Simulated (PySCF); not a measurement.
# InH2Cl (SMILES [H][In]([H])[Cl]): levels of theory compared

Aim: a comparison of 6 runs (B2PLYP/STO-3G, B3LYP/STO-3G, MP2/STO-3G, BCCD(T)/STO-3G, CCSDT(Q)/STO-3G, UCCSD(T)/STO-3G) of InH2Cl. The job is set up through a Python script.

Program for the calculation: PySCF 2.14.0.

## (1) The molecule

The species is InH2Cl (4 atoms), meant as a singlet with charge 0. SMILES: `[H][In]([H])[Cl]`. The In1–H3 distance was set to 3.768 Å, away from the relaxed value. At this shape the atoms don't form one bonded unit as the SMILES string has it.

Bond lengths: In1–Cl4 2.278 Å, In1–H2 1.713 Å. Angles: H2–In1–Cl4 120.3°.

## (2) A single-point energy at B2PLYP/STO-3G (run 1)

run.py reads:

```python
from pyscf import gto, dft, mp

mol = gto.M(
    atom='''
In   1.060577  -1.682940   0.023030
H    2.773377  -1.699410   0.034770
H   -0.755080   1.618480  -0.019870
Cl  -0.107773  -3.638510   0.032270
''',
    basis='sto-3g',
    verbose=3,
    max_memory=1860,
    spin=0,
)

mf = dft.RKS(mol, xc='0.53*HF + 0.47*B88, 0.73*LYP')
mf.grids.level = 5
mf.conv_tol = 1e-10
mf.kernel()
if not mf.converged:
    mf = mf.newton().run(mf.mo_coeff, mf.mo_occ)

pt = mp.MP2(mf, frozen=23).run()
etot = mf.e_tot + 0.27 * pt.e_corr
print('PT2 part  %.8f' % (0.27 * pt.e_corr))
print('E(%s) = %.9f' % ('B2PLYP', etot))
```

Command:

```sh
$ OMP_NUM_THREADS=1 python run.py
```

The program printed:

```text
converged SCF energy = -6140.39411791264
E(RMP2) = -6140.59633778239  E_corr = -0.202219869746768
E(SCS-RMP2) = -6140.63260780722  E_corr = -0.238489894576534
PT2 part  -0.05459936
E(B2PLYP) = -6140.448717277
```

Run time: 9.3 s. Hardware: 1 thread of Intel Xeon Platinum 8259CL at 2.50GHz (Skylake/Cascade Lake), shared host; peak memory 0.27 GiB.

## (3) The energy at B3LYP/STO-3G (run 2)

run.py reads:

```python
from pyscf import gto, dft

molecule = gto.M(
    atom=[
    ('In', (1.060577, -1.682940, 0.023030)),
    ('H', (2.773377, -1.699410, 0.034770)),
    ('H', (-0.755080, 1.618480, -0.019870)),
    ('Cl', (-0.107773, -3.638510, 0.032270)),
],
    charge=0,
    max_memory=1860,
    basis='sto-3g',
    verbose=3,
)

mf = dft.RKS(molecule, xc='b3lyp')
mf.grids.level = 5
mf.conv_tol = 1e-10
mf.kernel()
if not mf.converged:
    mf = mf.newton().run(mf.mo_coeff, mf.mo_occ)

energy = mf.e_tot
print('E = %.10f Eh' % energy)
```

Command:

```sh
$ OMP_NUM_THREADS=1 python run.py
```

The program printed:

```text
converged SCF energy = -6141.06605257012
E = -6141.0660525701 Eh
```

Wall time 9.3 s (1 thread of Intel Xeon Platinum 8259CL at 2.50GHz (Skylake/Cascade Lake), shared host); peak memory 0.28 GiB.

Runs 3 to 4 aren't shown in full; the table further down has their settings and results.

## (4) A single-point energy at CCSDT(Q)/STO-3G (run 5)

calc.py reads:

```python
from pyscf import gto, cc

mol = gto.M(
    atom='''
In     2.004200    -3.180296     0.043520
H      5.240923    -3.211419     0.065706
H     -1.426894     3.058484    -0.037549
Cl    -0.203661    -6.875787     0.060981
''',
    max_memory=1860,
    verbose=3,
    unit='bohr',
    basis='sto-3g',
    spin=0,
)

mf = mol.RHF()
mf.conv_tol = 1e-10
mf.kernel()
if not mf.converged:
    mf = mf.newton().run(mf.mo_coeff, mf.mo_occ)

mycc = cc.CCSDT(mf, frozen=23)
mycc.kernel()
e_bracket, e_q = mycc.ccsdt_q()
etot = mycc.e_tot + e_q
print('E(%s) = %.9f' % ('CCSDT(Q)', etot))
```

Command:

```sh
$ OMP_NUM_THREADS=1 python calc.py
```

The program printed:

```text
converged SCF energy = -6138.38346051226
_make_eris_incore_RCCSDT

WARN: A large `blksize` is being used, which may cause large memory consumption
      for storing contraction intermediates. If memory is sufficient, consider using
      `pyscf.cc.rccsdt_highm.RCCSDT` instead.

RCCSDT converged
E(RCCSDT) = -6138.580051360839   E_corr = -0.1965908485791928
E_corr(same-spin) = -0.00298351677625382
E_corr(oppo-spin) = -0.193607331802939
_make_eris_incore_RCCSDT
E(CCSDT(Q)) = -6138.580186601
```

Wall time 8.1 s (1 thread of Intel Xeon Platinum 8259CL at 2.50GHz (Skylake/Cascade Lake), shared host); peak memory 0.12 GiB.

## (5) A single-point energy at UCCSD(T)/STO-3G (run 6)

input.py reads:

```python
from pyscf import gto, scf, cc

molecule = gto.M(
    atom=[
    ('In', (1.060577, -1.682940, 0.023030)),
    ('H', (2.773377, -1.699410, 0.034770)),
    ('H', (-0.755080, 1.618480, -0.019870)),
    ('Cl', (-0.107773, -3.638510, 0.032270)),
],
    verbose=3,
    basis='sto-3g',
    max_memory=1860,
    charge=0,
)

mf = scf.UHF(molecule)
mf.conv_tol = 1e-10
mf.kernel()
if not mf.converged:
    mf = mf.newton().run(mf.mo_coeff, mf.mo_occ)
for _ in range(3):
    mo, _, stable, _ = mf.stability(return_status=True)
    if stable:
        break
    mf.kernel(mf.make_rdm1(mo, mf.mo_occ))

mycc = cc.CCSD(mf, frozen=23)
mycc.kernel()
e_t = mycc.ccsd_t()
etot = mycc.e_tot + e_t
print(f'total energy: {etot:.8f} hartree')
```

Command:

```sh
$ OMP_NUM_THREADS=1 python input.py
```

The program printed:

```text
converged SCF energy = -6138.3834605183  <S^2> = 1.3571366e-11  2S+1 = 1
<class 'pyscf.scf.uhf.UHF'> wavefunction has an internal instability
converged SCF energy = -6138.54721221005  <S^2> = 0.99601218  2S+1 = 2.2324983
<class 'pyscf.scf.uhf.UHF'> wavefunction is stable in the internal stability analysis
E(UCCSD) = -6138.577916359014  E_corr = -0.03070414896469001
UCCSD(T) correction = -0.000880664253240583
total energy: -6138.57879702 hartree
```

It took 1.9 s on 1 thread of Intel Xeon Platinum 8259CL at 2.50GHz (Skylake/Cascade Lake), shared host; peak memory 0.12 GiB.

## (6) The series

```
run            level  frozen core orbitals  integration grid  follow instability   energy (Eh)  dipole moment (D) of the reference  HOMO energy (eV)  LUMO energy (eV)  wall time
  1    B2PLYP/STO-3G                    23                 5                   –  -6140.448717                                2.20             -3.05              0.15      9.3 s
  2     B3LYP/STO-3G                     –                 5                   –  -6141.066053                                1.99             -2.62             -0.97      9.3 s
  3       MP2/STO-3G                    23                 –                   –  -6138.503350                                2.49             -3.60              1.87      1.1 s
  4   BCCD(T)/STO-3G                    23                 –                   –  -6138.580477                                   –                 –                 –      1.6 s
  5  CCSDT(Q)/STO-3G                    23                 –                   –  -6138.580187                                2.49             -3.60              1.87      8.1 s
  6  UCCSD(T)/STO-3G                    23                 –                 yes  -6138.578797                                3.58             -5.35              4.84      1.9 s
```

## (7) Results

| quantity | value |
| --- | --- |
| run 6: total energy | -6138.57880 Eh |
| run 6: dipole moment (Hartree–Fock density) | 3.58 D |
| run 6: HOMO energy (Hartree–Fock orbitals) | -5.35 eV |
| run 6: LUMO energy (Hartree–Fock orbitals) | 4.84 eV |
| run 6: HOMO–LUMO gap (Hartree–Fock orbitals) | 10.19 eV |
| run 6: correlation energy (23 core orbitals frozen) | -31.6 mEh |
| run 6: (T) correction | -0.88 mEh |
| run 6: ⟨S²⟩ of the reference determinant | 0.996 |
| run 6: T1 diagnostic | 0.009 |

**Reading.** Totals of different functionals can't be ranked against each other. In run 5 the T1 diagnostic is large, so a single reference may not serve. In runs 1, 2, 3, 4, 5, 6 the basis is minimal, so dipoles, gaps and forces are rough. In runs 1, 2, 3, 4, 5, 6 relativity is left out where basis or elements ask for it. Spin contamination of the reference: run 6 ⟨S²⟩ = 1.00. All runs together took 31 s, the longest 9.3 s.
